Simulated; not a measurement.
# C2H7ClSi: the cost of one run

Program: an electronic-structure code, Gaussian basis. Level of theory: PBE0-D4, def2-SVP first, then def2-TZVP. These are calculated values, not measurements.

114 further runs of the same task are left out: 114 set aside as unsound or not needed. Runs told in other sessions of the task aren't counted.

## 1. Starting geometry

The guess: 11 atoms, charge 0, spin multiplicity 1.

Atoms are counted from 1 here; the program's logs count them from 0.

Bond lengths: Si1–C2 2.030 Å, Si1–H4 1.670 Å, Si1–H5 1.466 Å, Si1–H6 1.466 Å, Si1–Cl7 2.095 Å, C2–C3 1.398 Å, C2–H8 1.075 Å, C2–H9 1.075 Å, C3–H10 1.076 Å, C3–H11 1.077 Å. Angles: C2–Si1–H4 85.7°, C2–Si1–H5 96.4°, C2–Si1–H6 96.4°, C2–Si1–Cl7 109.2°, H4–Si1–H5 85.3°, H4–Si1–H6 85.3°, H4–Si1–Cl7 165.1°, H5–Si1–H6 163.4°, H5–Si1–Cl7 92.8°, H6–Si1–Cl7 92.8°, Si1–C2–C3 85.5°, Si1–C2–H8 107.7°, Si1–C2–H9 107.6°, C3–C2–H8 118.5°, C3–C2–H9 118.5°, H8–C2–H9 113.7°, C2–C3–H10 120.2°, C2–C3–H11 120.1° and more.

As a file:

```mol
C2H7ClSi
  3D, bonds by distance, orders not assigned

 11 10  0  0  0  0  0  0  0  0999 V2000
   -0.7810    0.8339    0.0781 Si  0  0
    0.9911   -0.0985   -0.2534 C   0  0
    0.3196   -1.2670    0.1176 C   0  0
   -1.3579   -0.6802    0.4812 H   0  0
   -1.3559    0.5681   -1.2442 H   0  0
   -0.6021    1.0169    1.5217 H   0  0
   -0.5675    2.8810   -0.3125 Cl  0  0
    1.7114    0.3182    0.4277 H   0  0
    1.2437    0.0417   -1.2892 H   0  0
    0.4383   -1.6679    1.1093 H   0  0
   -0.0396   -1.9462   -0.6364 H   0  0
  1  2  8  0
  1  4  8  0
  1  5  8  0
  1  6  8  0
  1  7  8  0
  2  3  8  0
  2  8  8  0
  2  9  8  0
  3 10  8  0
  3 11  8  0
M  END
```

Distances that are to change: Si1–H4 1.67 Å, Si1–C2 2.03 Å, C3–H4 1.81 Å.

## 2. Constrained relaxation of the guess

hold/in.yaml reads:

```yaml
crystal:
  periodic: [false, false, false]
  atoms:
    - {symbol: Si, position_ang: [-0.781000, 0.833900, 0.078100]}
    - {symbol: C, position_ang: [0.991100, -0.098500, -0.253400]}
    - {symbol: C, position_ang: [0.319600, -1.267000, 0.117600]}
    - {symbol: H, position_ang: [-1.357900, -0.680200, 0.481200]}
    - {symbol: H, position_ang: [-1.355900, 0.568100, -1.244200]}
    - {symbol: H, position_ang: [-0.602100, 1.016900, 1.521700]}
    - {symbol: Cl, position_ang: [-0.567500, 2.881000, -0.312500]}
    - {symbol: H, position_ang: [1.711400, 0.318200, 0.427700]}
    - {symbol: H, position_ang: [1.243700, 0.041700, -1.289200]}
    - {symbol: H, position_ang: [0.438300, -1.667900, 1.109300]}
    - {symbol: H, position_ang: [-0.039600, -1.946200, -0.636400]}
basis:
  gaussian: {orbitals: def2-SVP}
hamiltonian: {xc: pbe0, dispersion: d4}
relax: {f_tol: 0.04, max_steps: 150, escape_saddle: false, constraints: [{distance: [0, 3]}, {distance: [0, 1]}, {distance: [2, 3]}]}
```

The run is started by

```bash
$ dft run in.yaml --threads 4 --pin off --events-out ev --progress --plain --max-ram 9574MiB
```

**Question.** How long does this run take on 4 threads of Arm Neoverse V2, shared host?

About 9.5 s.
